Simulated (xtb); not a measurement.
# InH3S2O (SMILES [OH][In]([SH])[SH]): GFN-FF

We compute energy and gradient of InH3S2O. 

The calculation is run with xtb 6.7.1.

3 further runs of the same task are left out: 3 set aside as unsound or not needed.

### 1 The molecule

InH3S2O: 7 atoms, total charge 0, spin state singlet. SMILES: `[OH][In]([SH])[SH]`. The coordinates come from a PBE0-D4/def2-TZVP relaxation. This is one conformer, not always the lowest.

Bond lengths: O1–In2 1.977 Å, In2–S3 2.365 Å, In2–S4 2.374 Å, O1–H5 0.960 Å, S3–H6 1.345 Å, S4–H7 1.344 Å. Angles: O1–In2–S3 114.8°, O1–In2–S4 119.9°, S3–In2–S4 125.3°, In2–O1–H5 113.5°, In2–S3–H6 91.8°, In2–S4–H7 93.1°.

### 2 Energy and forces at GFN-FF

Contents of mol.xyz:

```xyz
7
start
O     -1.834800     0.553800    -0.498800
In    -0.018300    -0.065800    -0.022700
S      1.394000     1.601800     0.882200
S      0.589000    -2.333600    -0.376000
H     -2.391600    -0.137900    -0.864200
H      0.429400     2.533500     0.779200
H      1.832400    -2.151800     0.100300
```

On the command line:

```
$ xtb mol.xyz --grad --gfnff -P 1 > xtb.out 2> xtb.err
```

The program printed:

```text
* xtb version 6.7.1
   ID    Z sym.   atoms
    1    8 O      1
    2   49 In     2
    3   16 S      3, 4
    4    1 H      5-7

           -------------------------------------------------
          |                Calculation Setup                |
           -------------------------------------------------

          program call               : xtb mol.xyz --grad --gfnff -P 1
          coordinate file            : mol.xyz
          omp threads                :                     1

          ==================== Thresholds ====================
          CN  :   150.00000
          rep :   500.00000
          disp:  2500.00000
          HB1 :   250.00000
          HB2 :   450.00000

          Pauling EN used:
          Z : 1  EN :  2.20
          Z : 8  EN :  3.44
          Z :16  EN :  2.58
          Z :49  EN :  1.78
          electric field strengths (au): 0.000

           -------------------------------------------------
          |           Force Field Initialization            |
           -------------------------------------------------

          distances ...
          ----------------------------------------
          generating topology and atomic info file ...
          pair mat ...
          computing topology distances matrix with Floyd-Warshall algo ...
          making topology EEQ charges ...
          #fragments for EEQ constrain: 1
          ----------------------------------------
          generating topology and atomic info file ...
          pair mat ...
          computing topology distances matrix with Floyd-Warshall algo ...
          making topology EEQ charges ...
          #fragments for EEQ constrain: 1
          rings ...
          # BATM   18
          # H in HB   3

  atom   neighbors  erfCN metchar sp-hybrid imet pi  qest     coordinates
    1  O       2    1.91   0.00         3    0    0  -0.419   -3.467269    1.046530   -0.942595
    2  In      3    2.80   0.06         2    1    0   0.208   -0.034582   -0.124344   -0.042897
    3  S       2    1.91   0.00         3    0    0  -0.099    2.634278    3.026963    1.667116
    4  S       2    1.91   0.00         3    0    0  -0.099    1.113049   -4.409865   -0.710537
    5  H       1    1.00   0.01         0    0    0   0.240   -4.519469   -0.260593   -1.633101
    6  H       1    0.98   0.00         0    0    0   0.084    0.811448    4.787621    1.472475
    7  H       1    0.98   0.00         0    0    0   0.084    3.462734   -4.066313    0.189540

          #atoms :   7
          #bonds :   6
          #angl  :   6
          #tors  :   6
          #nmol  :   1
          #optfrag :   1
           -------------------------------------------------
          |                   G F N - F F                   |
          |          A general generic force-field          |
          |                  Version 1.0.3                  |
           -------------------------------------------------
          Number of HB bonds (bound hydrogen)     3
          Number of HB bonds (unbound hydrogen)   6
          Number of XB bonds                      0

 E+G (total)                   0 d,  0 h,  0 min,  0.000 sec
 distance/D3 list               ...        0 min,  0.000 sec (  1.209%)
 non bonded repulsion           ...        0 min,  0.000 sec (  5.233%)
 dCN                            ...        0 min,  0.000 sec (  8.456%)
 EEQ energy and q               ...        0 min,  0.000 sec ( 10.701%)
 D3                             ...        0 min,  0.000 sec (  8.723%)
 EEQ gradient                   ...        0 min,  0.000 sec (  2.580%)
 bonds                          ...        0 min,  0.000 sec (  9.427%)
 bend and torsion               ...        0 min,  0.000 sec ( 10.845%)
 bonded ATM                     ...        0 min,  0.000 sec (  3.278%)
 HB/XB (incl list setup)        ...        0 min,  0.000 sec ( 28.832%)

         :::::::::::::::::::::::::::::::::::::::::::::::::::::
         ::                     SUMMARY                     ::
         :::::::::::::::::::::::::::::::::::::::::::::::::::::
         :: total energy              -0.669713442569 Eh    ::
         :: gradient norm              0.020153923110 Eh/a0 ::
         ::.................................................::
         :: bond energy               -0.640801637710 Eh    ::
         :: angle energy               0.000519492090 Eh    ::
         :: torsion energy             0.000926605694 Eh    ::
         :: repulsion energy           0.044427387156 Eh    ::
         :: electrostat energy        -0.071608746766 Eh    ::
         :: dispersion energy         -0.003142558554 Eh    ::
         :: HB energy                 -0.000003595042 Eh    ::
         :: XB energy                  0.000000000000 Eh    ::
         :: bonded atm energy         -0.000030389438 Eh    ::
         :: external energy            0.000000000000 Eh    ::
         :: add. restraining           0.000000000000 Eh    ::
         :: total charge               0.000000000000 e     ::
         :::::::::::::::::::::::::::::::::::::::::::::::::::::

           -------------------------------------------------
          |                Property Printout                |
           -------------------------------------------------

molecular dipole:
                 x           y           z       tot (Debye)
 q only:        0.184      -0.246       0.002       0.780

           -------------------------------------------------
          | TOTAL ENERGY               -0.669713442569 Eh   |
          | GRADIENT NORM               0.020153923110 Eh/α |
           -------------------------------------------------
########################################################################
[WARNING] Runtime exception occurred
-1- gfnff_setup: Could not read topology file.
########################################################################

------------------------------------------------------------------------
------------------------------------------------------------------------
 total:
 * wall-time:     0 d,  0 h,  0 min,  0.003 sec
 *  cpu-time:     0 d,  0 h,  0 min,  0.003 sec
 * ratio c/w:     1.000 speedup
 SCF:
 * wall-time:     0 d,  0 h,  0 min,  0.000 sec
 *  cpu-time:     0 d,  0 h,  0 min,  0.000 sec
 * ratio c/w:     0.997 speedup
```

Standard error:

```text
normal termination of xtb
```

Run time: 0.013 s. Hardware: 1 thread of Arm Neoverse V1, shared host.

### 3 Results

Level: GFN-FF.

```
                           quantity         value
     steric energy (arbitrary zero)   -0.66971 Eh
dipole moment (from atomic charges)        0.78 D
                  dispersion energy  -8.25 kJ/mol
           largest force on an atom    0.803 eV/Å
```

In words: The largest force is 0.80 eV/Å: the shape isn't a stationary point for this species at this level.
